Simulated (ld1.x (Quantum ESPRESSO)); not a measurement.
**Iron: generating and testing a PAW potential**

Do these settings give a usable potential? It is generated, then checked for transferability, scattering, ghosts and hardness.

Program: ld1.x (Quantum ESPRESSO) 7.5. Reference atom: PBEsol, scalar-relativistic, spherical and spin-unpolarised. All values are calculated.

## (1) The design

The settings as typed:

- element: iron (Fe, Z = 26)
- type: PAW
- frozen core: [Ne]
- valence charge: 16
- reference configuration: 3s2 3p6 3d6 4s2 4p0
- partial waves: 3s (bound): rcut 1.10, rcutus 1.25 bohr; 4s (bound): rcut 1.10, rcutus 1.25 bohr; 3p (bound): rcut 1.20, rcutus 1.30 bohr; 4p (bound, empty): rcut 1.20, rcutus 1.30 bohr; 3d (bound): rcut 1.10, rcutus 1.35 bohr; 3d channel at 3.45 Ry: rcut 1.10, rcutus 1.35 bohr; 4f channel at -0.15 Ry: rc 1.10 bohr
- local potential: the f channel
- core correction: Bessel-smoothed model core inside 0.85 bohr
- augmentation charge: PSQ, inside the norm-conserving radii

The outer shells as boxes (Hund's rule for the drawing; the calculation is spin-unpolarised):

```
[Ne] core
3s [↑↓]
3p [↑↓][↑↓][↑↓]
3d [↑↓][↑ ][↑ ][↑ ][↑ ]
4s [↑↓]
4p [  ][  ][  ]
```

The nodes and maxima of the atom's own shells, from an earlier all-electron run, set the scale for the radii.

All-electron outer shells of the reference configuration (PBEsol, scalar-relativistic, ld1.x):

```
shell  level (eV)  outermost node (bohr)  outermost maximum (bohr)
   2s     -818.84                   0.08                      0.22
   2p     -697.99                      –                      0.18
   3s      -93.77                   0.33                      0.70
   3p      -59.92                   0.30                      0.72
   3d       -7.53                      –                      0.71
   4s       -5.31                   1.00                      2.41
   4p       -1.30                   1.10                      3.29
```

## (2) Generating the potential

File Fe.in:

```
 &input
   title='Fe', zed=26., rel=1, dft='PBESOL', iswitch=3,
   config='[Ar] 3d6 4s2 4p0 4f-2',
   nld=4, rlderiv=1.50, eminld=-9.0, emaxld=5.0, deld=0.04
 /
 &inputp
   pseudotype=3, lpaw=.true., tm=.true., lloc=3,
   nlcc=.true., new_core_ps=.true., rcore=0.85,
   which_augfun='PSQ', rmatch_augfun_nc=.true.,
   file_pseudopw='Fe.UPF', file_wfcaegen='ae.wfc', file_wfcncgen='nc.wfc', file_beta='beta', file_chi='chi', file_wfcusgen='us.wfc'
 /
7
3S  1  0   2.00   0.00  1.10  1.25  0.0
4S  2  0   2.00   0.00  1.10  1.25  0.0
3P  2  1   6.00   0.00  1.20  1.30  0.0
4P  3  1   0.00   0.00  1.20  1.30  0.0
3D  3  2   6.00   0.00  1.10  1.35  0.0
3D  3  2   0.00   3.45  1.10  1.35  0.0
4F  4  3  -2.00  -0.15  1.10  1.10  0.0
 &test
   configts(1)='3s2 3p6 3d6 4s2 4p0'
 /
```

Run with:

```bash
$ ld1.x < Fe.in > Fe.out
```

The output, Fe.out (without the banner and most projector matrices):

```text
     Program LD1 v.7.5
     --------------------------- All-electron run ----------------------------

     Fe
     scalar relativistic calculation

     atomic number is 26.00
     dft =PBESOL   lsd =0 sic =0 latt =0  beta=0.20 tr2=1.0E-14
     Exchange-correlation= PBESOL
                           (   1   4  10   8   0   0   0)
     mesh =1191 r(mesh) = 101.18024 a.u. xmin = -7.00 dx = 0.01250
     1 Ry =  13.60569312 eV, c = 137.03599908

     n l     nl                  e(Ry)          e(Ha)          e(eV)
     1 0     1S 1( 2.00)      -513.8799      -256.9400     -6991.6928
     2 0     2S 1( 2.00)       -60.1837       -30.0918      -818.8409
     2 1     2P 1( 6.00)       -51.3016       -25.6508      -697.9943
     3 0     3S 1( 2.00)        -6.8917        -3.4458       -93.7661
     3 1     3P 1( 6.00)        -4.4043        -2.2022       -59.9241
     3 2     3D 1( 6.00)        -0.5534        -0.2767        -7.5291
     4 0     4S 1( 2.00)        -0.3903        -0.1952        -5.3104
     4 1     4P 1( 0.00)        -0.0955        -0.0477        -1.2992

     final scf error:  3.2E-15 reached in  33 iterations

     Etot =   -2542.526533 Ry,   -1271.263267 Ha,  -34592.835771 eV

     Ekin =    2572.635545 Ry,    1286.317773 Ha,   35002.489744 eV
     Encl =   -6082.404145 Ry,   -3041.202072 Ha,  -82755.324243 eV
     Eh   =    1075.906622 Ry,     537.953311 Ha,   14638.455326 eV
     Exc  =    -108.664556 Ry,     -54.332278 Ha,   -1478.456598 eV

     normalization and overlap integrals

     s(1S/1S) =  1.000000  <r> =   0.0585  <r2> =    0.0046  r(max) =   0.0385
     s(2S/2S) =  1.000000  <r> =   0.2672  <r2> =    0.0843  r(max) =   0.2213
     s(2P/2P) =  1.000000  <r> =   0.2357  <r2> =    0.0683  r(max) =   0.1790
     s(3S/3S) =  1.000000  <r> =   0.8113  <r2> =    0.7603  r(max) =   0.6990
     s(3P/3P) =  1.000000  <r> =   0.8582  <r2> =    0.8698  r(max) =   0.7167
     s(3D/3D) =  1.000000  <r> =   1.1413  <r2> =    1.7660  r(max) =   0.7078
     s(4S/4S) =  1.000000  <r> =   2.9755  <r2> =   10.3099  r(max) =   2.4095
     s(4P/4P) =  1.000000  <r> =   4.4149  <r2> =   23.5862  r(max) =   3.2933

     ------------------------ End of All-electron run ------------------------

     --------------------- Generating PAW atomic setup --------------------

      Generating local pot.: lloc=3, matching radius rcloc =   1.1000

      Computing core charge for nlcc:

       r > 0.85 : true rho core
      Core charge pseudized with two Bessel functions
      Integrated core pseudo-charge :   0.28
      Wfc-us  3S rcutus= 1.242  Estimated cut-off energy=    34.40 Ry
      Wfc-us  4S rcutus= 1.242  Estimated cut-off energy=    68.57 Ry
      Wfc-us  3P rcutus= 1.306  Estimated cut-off energy=    48.78 Ry
      Wfc-us  4P rcutus= 1.306  Estimated cut-off energy=    88.51 Ry
      Wfc-us  3D rcutus= 1.339  Estimated cut-off energy=    64.22 Ry
      Wfc-us  3D rcutus= 1.339  Estimated cut-off energy=   116.15 Ry

     Required augmentation: PSQ   radius:    1.350000

     Q pseudized with Bessel functions
     Expected ecutrho=     365.0014 due to l1=  2   l2=  2

     Estimated PAW energy = -326.200829 Ryd

     The PAW screened D coefficients
    15.61064     5.53886     0.00000     0.00000     0.00000     0.00000
     5.53886     1.83883     0.00000     0.00000     0.00000     0.00000
     0.00000     0.00000     0.92122     0.73581     0.00000     0.00000
     0.00000     0.00000     0.73581     0.17706     0.00000     0.00000
     0.00000     0.00000     0.00000     0.00000    -0.89684    -0.09037
     0.00000     0.00000     0.00000     0.00000    -0.09037    -2.10152

     The PAW descreened D coefficients (US)
     4.64899     0.64239     0.00000     0.00000     0.00000     0.00000
     0.64239    -0.51725     0.00000     0.00000     0.00000     0.00000
     0.00000     0.00000     5.83200     0.38756     0.00000     0.00000
     0.00000     0.00000     0.38756    -0.29082     0.00000     0.00000
     0.00000     0.00000     0.00000     0.00000     6.21603     4.34402
     0.00000     0.00000     0.00000     0.00000     4.34402    14.22493

     ------------------- End of pseudopotential generation -------------------

     [... the all-electron block is printed once more ...]


     Computing logarithmic derivative in   1.50783
     Computing logarithmic derivative in   1.50783
     Computing the partial wave expansion
     R is outside the sphere for l=    0 j= 0.00
     R is outside the sphere for l=    0 j= 0.00
     R is outside the sphere for l=    1 j= 0.00
     R is outside the sphere for l=    1 j= 0.00
     R is outside the sphere for l=    2 j= 0.00
     R is outside the sphere for l=    2 j= 0.00
       no projector for channel:   3

     ---------------------- Testing the pseudopotential ----------------------

     Fe
     scalar relativistic calculation

     atomic number is 26.00   valence charge is 16.00
     dft = SLA  PW   PSX  PSC   lsd =0 sic =0 latt =0  beta=0.20 tr2=1.0E-14
     mesh =1191 r(mesh) = 101.18024 xmin = -7.00 dx = 0.01250

     n l     nl             e AE (Ry)        e PS (Ry)    De AE-PS (Ry)
     1 0     3S   1( 2.00)       -6.89168       -6.89164       -0.00004
     2 1     3P   1( 6.00)       -4.40434       -4.40431       -0.00003
     3 2     3D   1( 6.00)       -0.55338       -0.55336       -0.00002
     2 0     4S   1( 2.00)       -0.39031       -0.39030       -0.00001
     3 1     4P   1( 0.00)       -0.09549       -0.09549       -0.00000

     eps = 9.3E-15  iter =  8

     Etot =   -2542.526533 Ry,   -1271.263267 Ha,  -34592.835771 eV
     Etotps =  -326.200829 Ry,    -163.100414 Ha,   -4438.188371 eV

     Ekin =     280.349528 Ry,     140.174764 Ha,    3814.349648 eV
     Encl =    -708.685169 Ry,    -354.342585 Ha,   -9642.152931 eV
     Ehrt =     210.799485 Ry,     105.399743 Ha,    2868.073103 eV
     Ecxc =    -108.664673 Ry,     -54.332336 Ha,   -1478.458192 eV
     (Ecc =      -0.317688 Ry,      -0.158844 Ha,      -4.322361 eV)

     ---------------------- End of pseudopotential test ----------------------
```

Run time: 2.1 s. Hardware: 1 thread of Neoverse-V1, shared host. This counts the later configuration tests of the new file too.

Partial waves on a coarse radial grid (AE all-electron, PS pseudo):

```csv
r (bohr),3d AE,3d PS
0.068,0.0278,0.0013
0.135,0.1333,0.0101
0.202,0.2860,0.0325
0.270,0.4495,0.0736
0.338,0.5968,0.1348
0.405,0.7150,0.2135
0.473,0.8052,0.3079
0.540,0.8661,0.4091
0.608,0.9030,0.5124
0.675,0.9192,0.6071
0.742,0.9197,0.6882
0.810,0.9083,0.7512
0.878,0.8882,0.7920
0.945,0.8624,0.8104
1.013,0.8323,0.8091
1.080,0.8001,0.7925
1.148,0.7661,0.7649
1.215,0.7322,0.7324
1.283,0.6978,0.6979
1.350,0.6645,0.6645
1.418,0.6316,0.6316
1.485,0.6002,0.6002
1.553,0.5695,0.5695
1.620,0.5406,0.5406
1.688,0.5126,0.5126
1.755,0.4863,0.4863
```

## (3) Testing the new file in other configurations

File Fe.test.in:

```
 &input
   title='Fe', zed=26., rel=1, dft='PBESOL', iswitch=2,
   config='[Ar] 3d6 4s2 4p0 4f-2'
 /
 &test
   file_pseudo='Fe.UPF', nconf=8,
   configts(1)='3s2 3p6 3d6 4s2 4p0',
   configts(2)='3s2 3p6 3d6 4s1 4p0',
   configts(3)='3s2 3p6 3d6 4s0 4p0',
   configts(4)='3s2 3p6 3d5 4s0 4p0',
   configts(5)='3s2 3p5 3d6 4s2 4p0',
   configts(6)='3s2 3p6 3d5 4s2 4p1',
   configts(7)='3s2 3p6 3d6 4s1 4p1',
   configts(8)='3s1 3p6 3d6 4s2 4p0'
 /
```

Run with:

```bash
$ ld1.x < Fe.test.in > Fe.test.out
```

Fe.test.out, the pseudopotential blocks:

```text
     ---------------------- Testing the pseudopotential ----------------------

     Fe
     scalar relativistic calculation

     atomic number is 26.00   valence charge is 16.00
     dft =SLA  PW   PSX  PSC   lsd =0 sic =0 latt =0  beta=0.20 tr2=1.0E-14
     mesh =1191 r(mesh) = 101.18024 xmin = -7.00 dx = 0.01250

     n l     nl             e AE (Ry)        e PS (Ry)    De AE-PS (Ry)
     1 0     3S   1( 2.00)       -6.89168       -6.89164       -0.00004
     2 1     3P   1( 6.00)       -4.40434       -4.40431       -0.00003
     3 2     3D   1( 6.00)       -0.55338       -0.55336       -0.00002
     2 0     4S   1( 2.00)       -0.39031       -0.39030       -0.00001
     3 1     4P   1( 0.00)       -0.09549       -0.09549       -0.00000

     eps = 2.8E-15  iter = 12

     Etot =   -2542.526533 Ry,   -1271.263267 Ha,  -34592.835771 eV
     Etotps =  -326.200828 Ry,    -163.100414 Ha,   -4438.188368 eV

     Ekin =     280.349529 Ry,     140.174765 Ha,    3814.349662 eV
     Encl =    -708.685170 Ry,    -354.342585 Ha,   -9642.152941 eV
     Ehrt =     210.799485 Ry,     105.399742 Ha,    2868.073103 eV
     Ecxc =    -108.664673 Ry,     -54.332336 Ha,   -1478.458192 eV
     (Ecc =      -0.317688 Ry,      -0.158844 Ha,      -4.322361 eV)

     ---------------------- End of pseudopotential test ----------------------

     ---------------------- Testing the pseudopotential ----------------------

     Fe
     [...]
     n l     nl             e AE (Ry)        e PS (Ry)    De AE-PS (Ry)
     1 0     3S   1( 2.00)       -7.51873       -7.51866       -0.00006
     2 1     3P   1( 6.00)       -5.03237       -5.03234       -0.00004
     3 2     3D   1( 6.00)       -1.17477       -1.17471       -0.00007
     2 0     4S   1( 1.00)       -0.90596       -0.90595       -0.00001
     3 1     4P   1( 0.00)       -0.53612       -0.53611       -0.00001

     eps = 7.6E-15  iter = 11

     Etot =   -2541.883795 Ry,   -1270.941898 Ha,  -34584.090870 eV
     Etotps =  -325.558037 Ry,    -162.779018 Ha,   -4429.442742 eV
     dEtot_ae =       0.642738 Ry
     dEtot_ps =       0.642792 Ry,   Delta E=      -0.000053 Ry

     [...]
     ---------------------- End of pseudopotential test ----------------------

     ---------------------- Testing the pseudopotential ----------------------

     Fe
     [...]
     n l     nl             e AE (Ry)        e PS (Ry)    De AE-PS (Ry)
     1 0     3S   1( 2.00)       -8.24446       -8.24420       -0.00026
     2 1     3P   1( 6.00)       -5.75858       -5.75839       -0.00019
     3 2     3D   1( 6.00)       -1.88776       -1.88749       -0.00027
     2 0     4S   1( 0.00)       -1.46946       -1.46942       -0.00004
     3 1     4P   1( 0.00)       -1.03466       -1.03463       -0.00003

     eps = 5.3E-15  iter = 11

     Etot =   -2540.699320 Ry,   -1270.349660 Ha,  -34567.975261 eV
     Etotps =  -324.373480 Ry,    -162.186740 Ha,   -4413.326023 eV
     dEtot_ae =       1.827214 Ry
     dEtot_ps =       1.827349 Ry,   Delta E=      -0.000135 Ry

     [...]
     ---------------------- End of pseudopotential test ----------------------

     ---------------------- Testing the pseudopotential ----------------------

     Fe
     [...]
     n l     nl             e AE (Ry)        e PS (Ry)    De AE-PS (Ry)
     1 0     3S   1( 2.00)       -9.61863       -9.61519       -0.00344
     2 1     3P   1( 6.00)       -7.11442       -7.11121       -0.00320
     3 2     3D   1( 5.00)       -3.17346       -3.17068       -0.00278
     2 0     4S   1( 0.00)       -2.27969       -2.27897       -0.00073
     3 1     4P   1( 0.00)       -1.75335       -1.75269       -0.00066

     eps = 9.9E-15  iter = 19

     Etot =   -2538.186606 Ry,   -1269.093303 Ha,  -34533.788044 eV
     Etotps =  -321.862186 Ry,    -160.931093 Ha,   -4379.158129 eV
     dEtot_ae =       4.339928 Ry
     dEtot_ps =       4.338643 Ry,   Delta E=       0.001285 Ry

     [...]
     ---------------------- End of pseudopotential test ----------------------

     ---------------------- Testing the pseudopotential ----------------------

     Fe
     [...]
     n l     nl             e AE (Ry)        e PS (Ry)    De AE-PS (Ry)
     1 0     3S   1( 2.00)       -8.07725       -8.07536       -0.00190
     2 1     3P   1( 5.00)       -5.57404       -5.57247       -0.00157
     3 2     3D   1( 6.00)       -1.64488       -1.64276       -0.00212
     2 0     4S   1( 2.00)       -1.04346       -1.04329       -0.00017
     3 1     4P   1( 0.00)       -0.62811       -0.62801       -0.00010

     eps = 7.1E-15  iter = 23

     Etot =   -2537.560710 Ry,   -1268.780355 Ha,  -34525.272295 eV
     Etotps =  -321.234216 Ry,    -160.617108 Ha,   -4370.614161 eV
     dEtot_ae =       4.965824 Ry
     dEtot_ps =       4.966613 Ry,   Delta E=      -0.000789 Ry

     [...]
     ---------------------- End of pseudopotential test ----------------------

     ---------------------- Testing the pseudopotential ----------------------

     Fe
     [...]
     n l     nl             e AE (Ry)        e PS (Ry)    De AE-PS (Ry)
     1 0     3S   1( 2.00)       -7.44994       -7.44789       -0.00204
     2 1     3P   1( 6.00)       -4.94801       -4.94609       -0.00192
     3 2     3D   1( 5.00)       -1.03734       -1.03583       -0.00151
     2 0     4S   1( 2.00)       -0.55110       -0.55102       -0.00008
     3 1     4P   1( 1.00)       -0.19264       -0.19262       -0.00002

     eps = 2.2E-15  iter = 17

     Etot =   -2541.881497 Ry,   -1270.940748 Ha,  -34584.059598 eV
     Etotps =  -325.556556 Ry,    -162.778278 Ha,   -4429.422599 eV
     dEtot_ae =       0.645037 Ry
     dEtot_ps =       0.644272 Ry,   Delta E=       0.000765 Ry

     [...]
     ---------------------- End of pseudopotential test ----------------------

     ---------------------- Testing the pseudopotential ----------------------

     Fe
     [...]
     n l     nl             e AE (Ry)        e PS (Ry)    De AE-PS (Ry)
     1 0     3S   1( 2.00)       -7.01912       -7.01904       -0.00008
     2 1     3P   1( 6.00)       -4.53209       -4.53203       -0.00006
     3 2     3D   1( 6.00)       -0.67642       -0.67636       -0.00006
     2 0     4S   1( 1.00)       -0.46829       -0.46828       -0.00001
     3 1     4P   1( 1.00)       -0.15574       -0.15574       -0.00000

     eps = 7.4E-15  iter = 21

     Etot =   -2542.222653 Ry,   -1271.111327 Ha,  -34588.701273 eV
     Etotps =  -325.896925 Ry,    -162.948463 Ha,   -4434.053554 eV
     dEtot_ae =       0.303880 Ry
     dEtot_ps =       0.303903 Ry,   Delta E=      -0.000023 Ry

     [...]
     ---------------------- End of pseudopotential test ----------------------

     ---------------------- Testing the pseudopotential ----------------------

     Fe
     [...]
     n l     nl             e AE (Ry)        e PS (Ry)    De AE-PS (Ry)
     1 0     3S   1( 1.00)       -8.09598       -8.09375       -0.00223
     2 1     3P   1( 6.00)       -5.59155       -5.58964       -0.00191
     3 2     3D   1( 6.00)       -1.66116       -1.65887       -0.00228
     2 0     4S   1( 2.00)       -1.04371       -1.04351       -0.00020
     3 1     4P   1( 0.00)       -0.62796       -0.62785       -0.00011

     eps = 6.7E-15  iter = 14

     Etot =   -2535.056796 Ry,   -1267.528398 Ha,  -34491.204817 eV
     Etotps =  -318.730704 Ry,    -159.365352 Ha,   -4336.552142 eV
     dEtot_ae =       7.469737 Ry
     dEtot_ps =       7.470125 Ry,   Delta E=      -0.000387 Ry

     [...]
     ---------------------- End of pseudopotential test ----------------------
```

Excitation and ionisation energies from 3s2 3p6 3d6 4s2 4p0, with the error of the potential.

| valence configuration | charge | ΔE all-electron (eV) | error AE − PS (meV) |
| --- | --- | --- | --- |
| 3s2 3p6 3d6 4s1 4p0 | +1 | 8.745 | -0.7 |
| 3s2 3p6 3d6 4s0 4p0 | +2 | 24.861 | -1.8 |
| 3s2 3p6 3d5 4s0 4p0 | +3 | 59.048 | +17 |
| 3s2 3p5 3d6 4s2 4p0 | +1 | 67.563 | -11 |
| 3s2 3p6 3d5 4s2 4p1 | 0 | 8.776 | +10 |
| 3s2 3p6 3d6 4s1 4p1 | 0 | 4.134 | -0.3 |
| 3s1 3p6 3d6 4s2 4p0 | +1 | 101.631 | -5.3 |

## (4) Does it scatter like the atom?

Taken from the files of the generation run. The phase is arctan(r·u′/u) with u = r·R, unwrapped, with energies in Ry. A pole is an energy at which the radial function vanishes at the test radius. The pseudo phase is shifted by a multiple of π to meet the all-electron one at the reference energy. Levels narrower than the energy grid can be missing from the poles. Left out: p, where the overlap operator is not positive , so their phases aren't trusted. The last column is the largest difference on the grid between −1 and +1 Ry.

```tsv
channel	radius (bohr)	reference (Ry)	poles AE	poles PS	window around the reference with phases within 0.05 rad (Ry)	largest difference near zero (rad)
s	1.51	-0.39	-6.25	-6.25	the whole range	0.000
d	1.51	-0.55	0.75	0.74	the whole range	0.003
f	1.51	-0.15	none	none	the whole range	0.000
```

Phases (rad) along the scan:

```csv
E (Ry),d AE,d PS,f AE,f PS
-9.00,1.348,1.343,1.382,1.382
-8.52,1.341,1.336,1.379,1.379
-8.04,1.334,1.328,1.375,1.375
-7.56,1.326,1.320,1.371,1.371
-7.08,1.317,1.311,1.366,1.366
-6.60,1.307,1.301,1.361,1.361
-6.12,1.295,1.289,1.357,1.357
-5.64,1.282,1.275,1.351,1.351
-5.16,1.266,1.260,1.345,1.345
-4.68,1.248,1.240,1.339,1.339
-4.20,1.224,1.217,1.333,1.333
-3.72,1.195,1.187,1.325,1.325
-3.24,1.155,1.147,1.317,1.317
-2.76,1.098,1.090,1.308,1.308
-2.28,1.009,1.001,1.299,1.299
-1.80,0.847,0.838,1.288,1.288
-1.32,0.484,0.475,1.276,1.276
-0.84,-0.350,-0.352,1.263,1.263
-0.36,-1.086,-1.087,1.248,1.248
0.12,-1.392,-1.394,1.230,1.230
0.60,-1.539,-1.541,1.210,1.210
1.08,-1.627,-1.630,1.186,1.186
1.56,-1.691,-1.693,1.158,1.158
2.04,-1.743,-1.745,1.124,1.124
2.52,-1.790,-1.791,1.082,1.082
3.00,-1.837,-1.837,1.029,1.030
3.48,-1.887,-1.887,0.961,0.961
3.96,-1.943,-1.944,0.869,0.870
4.44,-2.012,-2.017,0.743,0.743
4.92,-2.100,-2.119,0.563,0.565
```

## (5) Plane-wave convergence, by spherical Bessel functions

This step uses the generator's waves and projectors in a separate script. Basis: spherical Bessel functions vanishing at 20 bohr, q² up to the cutoff; potential fixed at the reference.

No cutoffs are read. The overlap operator is not positive in p (lowest eigenvalue -0.026), so the test is not defined there. The ghost test is not conclusive.

## (6) Results

```
                                                quantity                             value
                                                 cutoffs                    not determined
                                            bound ghosts                    not determined
                            largest test error (AE − PS)  +17 meV, for 3s2 3p6 3d5 4s0 4p0
largest phase difference near zero energy, channels read                         0.003 rad
         lowest eigenvalue of the overlap (Bessel basis)                        -0.026 (p)
               density cutoff estimated by the generator                            365 Ry
```

In words: The overlap operator is not positive definite in p, so a plane-wave run would break down once the basis is large enough. The worst unpolarised test, 3s2 3p6 3d5 4s0 4p0, is off by 17 meV on 59.0 eV; by total energies transferability rates as good. No cutoffs are read. Ghosts could not be judged. Near zero energy the phases of the channels with partial waves that could be evaluated agree within 0.003 rad. These are tests on the free atom; a crystal test is still owed.
